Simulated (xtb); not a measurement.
# GFN0-xTB run of CH5FNY (SMILES [CH3][Y]([NH2])[F])

Aim: the vertical singlet–triplet gap of CH5FNY at GFN0-xTB, from 2 runs. 

Program for the calculation: xtb 6.7.1.

6 further runs of the same task are left out: 4 for a known fault of the program, 2 set aside as unsound or not needed.

## (1) The structure to begin with

CH5FNY: 9 atoms, total charge 0, spin state singlet. As SMILES, `[CH3][Y]([NH2])[F]`. The shape comes from GFN2-xTB, which is rough for such elements, and wasn't checked as a minimum. This is one conformer, not always the lowest.

Bond lengths: C1–Y2 2.335 Å, Y2–N3 2.135 Å, Y2–F4 2.019 Å, C1–H5 1.097 Å, C1–H6 1.091 Å, C1–H7 1.094 Å, N3–H8 1.026 Å, N3–H9 1.023 Å. Some angles: C1–Y2–N3 107.8°, C1–Y2–F4 99.6°, N3–Y2–F4 96.9°, Y2–C1–H5 101.9°, Y2–C1–H6 119.4°, Y2–C1–H7 109.9°, Y2–N3–H8 105.8°, Y2–N3–H9 125.5°, H5–C1–H6 108.4°, H5–C1–H7 108.3°.

## (2) Energy and forces at GFN0-xTB

mol.xyz

```xyz
9
start
C     -0.86419     1.37230     0.57827
Y     -0.43653    -0.91794     0.41778
N      1.58014    -1.15998    -0.23968
F     -1.31832    -1.30121    -1.35750
H     -1.27090     1.59671    -0.41570
H     -1.56766     1.73485     1.32873
H      0.07650     1.91925     0.69555
H      1.51991    -1.48587    -1.21104
H      2.28105    -1.75811     0.20360
```

The run is started by

```bash
$ xtb --grad --gfn 0 -c 0 -- mol.xyz > mol.out
```

Log:

```text
* xtb version 6.7.1
[...]
          :  # basis functions                  32          :
[...]
          :  # electrons                        24          :
[...]
 Zeroth order Hamiltonian       ...        0 min,  0.000 sec ( 14.668%)
[...]
         ::                     SUMMARY                     ::
         :::::::::::::::::::::::::::::::::::::::::::::::::::::
         :: total energy             -12.914153651727 Eh    ::
         :: gradient norm              0.022259912847 Eh/a0 ::
         :: HOMO-LUMO gap              3.435887419256 eV    ::
         ::.................................................::
         :: H0 energy                -12.809343138523 Eh    ::
         :: repulsion energy           0.107029238603 Eh    ::
         :: electrostat energy        -0.210251746280 Eh    ::
         :: -> Gsolv                   0.000000000000 Eh    ::
         ::    -> Gsasa                0.000000000000 Eh    ::
         ::    -> Gshift               0.000000000000 Eh    ::
         :: dispersion energy         -0.001588005526 Eh    ::
         :: short-range corr.         -0.000000000000 Eh    ::
         :: add. restraining           0.000000000000 Eh    ::
         :: total charge               0.000000000000 e     ::
         :::::::::::::::::::::::::::::::::::::::::::::::::::::
[...]
        12        2.0000           -0.4174795             -11.3602 (HOMO)
        13                         -0.2912130              -7.9243 (LUMO)
[...]
     #   Z          covCN         q      C6AA      α(0)
     1   6          3.560    -0.685    44.087     9.769
     2  39          2.351     0.890   244.433    36.615
     3   7          2.454    -1.264    66.882    12.238
     4   9          0.628    -0.304    12.440     4.066
     5   1          0.958     0.187     1.164     1.687
     6   1          0.926     0.168     1.273     1.765
     7   1          0.934     0.201     1.092     1.634
     8   1          0.996     0.406     0.464     1.065
     9   1          0.876     0.399     0.479     1.084
[...]
     #   Z sym  total        # sym  WBO       # sym  WBO       # sym  WBO
 ---------------------------------------------------------------------------
     1   6      3.658 --     5      0.981     6      0.980     7      0.979
                             2      0.684
     2  39      1.785 --     1      0.684     4      0.550     3      0.483
     3   7      2.453 --     8      0.976     9      0.969     2      0.483
     4   9      0.571 --     2      0.550
     5   1      0.989 --     1      0.981
     6   1      0.988 --     1      0.980
     7   1      0.990 --     1      0.979
     8   1      0.983 --     3      0.976
     9   1      0.982 --     3      0.969
 ---------------------------------------------------------------------------
[...]
          | TOTAL ENERGY              -12.914153651727 Eh   |
          | GRADIENT NORM               0.022259912847 Eh/α |
          | HOMO-LUMO GAP               3.435887419256 eV   |
           -------------------------------------------------
[...]
```

Standard error:

```text
normal termination of xtb
```

Wall time 0.026 s (1 thread of Arm Neoverse N1, shared host).

## (3) The triplet at the same level

.CHRG

```
0
```

.UHF

```
2
```

mol.xyz

```xyz
9
CH5FNY
C     -0.864190     1.372300     0.578270
Y     -0.436530    -0.917940     0.417780
N      1.580140    -1.159980    -0.239680
F     -1.318320    -1.301210    -1.357500
H     -1.270900     1.596710    -0.415700
H     -1.567660     1.734850     1.328730
H      0.076500     1.919250     0.695550
H      1.519910    -1.485870    -1.211040
H      2.281050    -1.758110     0.203600
```

The run is started by

```bash
$ xtb --gfn 0 --json --grad -- mol.xyz > out.txt
```

Log, shortened:

```text
* xtb version 6.7.1
[...]
          :  # basis functions                  32          :
[...]
          :  # electrons                        24          :
[...]
 Zeroth order Hamiltonian       ...        0 min,  0.000 sec ( 13.830%)
[...]
         ::                     SUMMARY                     ::
         :::::::::::::::::::::::::::::::::::::::::::::::::::::
         :: total energy             -12.787887123117 Eh    ::
         :: gradient norm              0.062546405177 Eh/a0 ::
         :: HOMO-LUMO gap              1.054328428952 eV    ::
         ::.................................................::
         :: H0 energy                -12.683076609914 Eh    ::
         :: repulsion energy           0.107029238603 Eh    ::
         :: electrostat energy        -0.210251746280 Eh    ::
         :: -> Gsolv                   0.000000000000 Eh    ::
         ::    -> Gsasa                0.000000000000 Eh    ::
         ::    -> Gshift               0.000000000000 Eh    ::
         :: dispersion energy         -0.001588005526 Eh    ::
         :: short-range corr.         -0.000000000000 Eh    ::
         :: add. restraining           0.000000000000 Eh    ::
         :: total charge               0.000000000000 e     ::
         :::::::::::::::::::::::::::::::::::::::::::::::::::::
[...]
        13        1.0000           -0.2912130              -7.9243 (HOMO)
        14                         -0.2524671              -6.8700 (LUMO)
[...]
          | TOTAL ENERGY              -12.787887123117 Eh   |
          | GRADIENT NORM               0.062546405177 Eh/α |
          | HOMO-LUMO GAP               1.054328428952 eV   |
           -------------------------------------------------
[...]
```

Standard error:

```text
normal termination of xtb
```

Run time: 0.026 s. Hardware: 1 thread of Arm Neoverse N1, shared host.

## (4) Summary of results

Level: GFN0-xTB.

| quantity | value |
| --- | --- |
| singlet: total energy | -12.91415 Eh |
| singlet: dipole moment | 10.28 D |
| singlet: HOMO energy | -11.36 eV |
| singlet: LUMO energy | -7.92 eV |
| singlet: HOMO–LUMO gap | 3.44 eV |
| singlet: dispersion energy | -4.17 kJ/mol |
| singlet: largest force on an atom | 0.703 eV/Å |
| singlet: mean polarisability (D4 model) | 69.9 bohr³ |
| triplet: total energy | -12.78789 Eh |
| triplet: dipole moment | 9.34 D |
| triplet: HOMO energy (partly filled) | -7.92 eV |
| triplet: LUMO energy | -6.87 eV |
| triplet: dispersion energy | -4.17 kJ/mol |
| triplet: largest force on an atom | 2.605 eV/Å |
| triplet: mean polarisability (D4 model) | 69.9 bohr³ |
| vertical energy of the triplet above the singlet | 3.436 eV |

What this shows: The method runs without spin polarisation, so open shells lack the exchange term that lowers high spin: such gaps come out too high and can have the wrong sign. The largest force (singlet) is 0.70 eV/Å: the shape isn't a stationary point for this species at this level. At this shape the triplet lies 3.44 eV (332 kJ/mol) above the singlet.
